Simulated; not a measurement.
# GeH₃Br (built from SMILES [GeH3][Br]): search for a transition state

Aim: find the saddle point of a 1,1-elimination that is to form Br2–H3 and break Ge1–Br2, Ge1–H3, prove it by its vibrations, and relax downhill on both sides to see what it joins.

Method: PBE0-D4, def2-SVP first, then def2-TZVP; program: unnamed code, Gaussian basis.

115 further runs of the same task are left out: 1 that didn't finish, 114 set aside as unsound or not needed.

## Step 1: Starting geometry

The guess: 5 atoms, charge 0, spin multiplicity 1.

Atoms are counted from 1 here; the program's logs count them from 0.

Bond lengths: Ge1–Br2 2.807 Å, Ge1–H4 1.570 Å, Ge1–H5 1.571 Å. Angles: Br2–Ge1–H4 83.4°, Br2–Ge1–H5 84.4°, H4–Ge1–H5 97.7°.

Geometry (Å):

| atom | x (Å) | y (Å) | z (Å) |
| --- | --- | --- | --- |
| Ge1 | -0.8039 | 0.4409 | -0.0169 |
| Br2 | 1.5218 | -1.1108 | -0.2658 |
| H3 | -0.2045 | -0.9985 | -1.2502 |
| H4 | -0.7088 | 0.0169 | 1.4913 |
| H5 | 0.1953 | 1.6516 | 0.0416 |

Distances that are to change: Br2–H3 1.99 Å, Ge1–Br2 2.81 Å, Ge1–H3 1.99 Å.

## Step 2: Relaxing the guess with the reacting distances held

hold/in.yaml

```yaml
crystal:
  periodic: [false, false, false]
  atoms:
    - {symbol: Ge, position_ang: [-0.803900, 0.440900, -0.016900]}
    - {symbol: Br, position_ang: [1.521800, -1.110800, -0.265800]}
    - {symbol: H, position_ang: [-0.204500, -0.998500, -1.250200]}
    - {symbol: H, position_ang: [-0.708800, 0.016900, 1.491300]}
    - {symbol: H, position_ang: [0.195300, 1.651600, 0.041600]}
basis:
  gaussian: {orbitals: def2-SVP}
hamiltonian: {xc: pbe0, dispersion: d4}
relax: {f_tol: 0.08, max_steps: 120, escape_saddle: false, constraints: [{distance: [1, 2]}, {distance: [0, 1]}, {distance: [0, 2]}]}
```

Command:

```console
$ dft run in.yaml --threads 2 --pin off --events-out ev --progress --plain --max-ram 4352MiB
```

Further steps of the session: Force constants to start from; Saddle search in the small basis; Saddle search in triple zeta; Vibrations at the point found; Relaxing after a step of 0.30 Å one way along the mode; Relaxing after a step of 0.30 Å the other way along the mode.

Before running it: what results should come out? Wanted: imaginary mode; barrier from the start side; barrier from the end side; energy of the step; pairs that change; zero-point energy at the saddle.

As calculated:

```
                       quantity                                           value
                 imaginary mode                                       351i cm⁻¹
    barrier from the start side                                   55.5 kcal/mol
      barrier from the end side                                    3.8 kcal/mol
             energy of the step                                  +51.8 kcal/mol
              pairs that change  Br2–H3 formed, Ge1–Br2 loosened, Ge1–H3 broken
zero-point energy at the saddle                                        0.516 eV
```

What this shows: The point has a single imaginary mode (351i cm⁻¹), as a transition state must. Going downhill both ways gives the intended start and end. A bond meant to break is only loosened at the end: the products stay bound as an adduct. At PBE0-D4/def2-TZVP the electronic barrier is 55.5 kcal/mol, about 94 kT at 298 K, and the step runs 51.8 kcal/mol uphill. These are plain relaxations, not an intrinsic reaction coordinate. Lower complexes than these ends may exist.

Timing: 122 of the runs behind this (inputs of 2 to 5 atoms) took 0.15 to 29 s of wall time each (median 1 s), on 2 threads of Intel Xeon 6975P-C. Among them: PBE0-D4/def2-SVP (5 runs, 5 atoms), 0.65 to 20 s each; PBE0-D4/def2-TZVP relaxation (2 runs, 2 to 3 atoms), 1 s each; PBE0-D4/def2-TZVPP (5 runs, 2 to 5 atoms), 0.2 to 1.1 s each; PBE0-D4/def2-TZVP (2 runs, 5 atoms), 9.5 to 16 s each; PBE0-D4/def2-TZVP vibrational analysis (5 runs, 2 to 5 atoms), 1.2 to 29 s each. Each time covers all that its run computed. The hosts were shared with other jobs. The program was a development build.
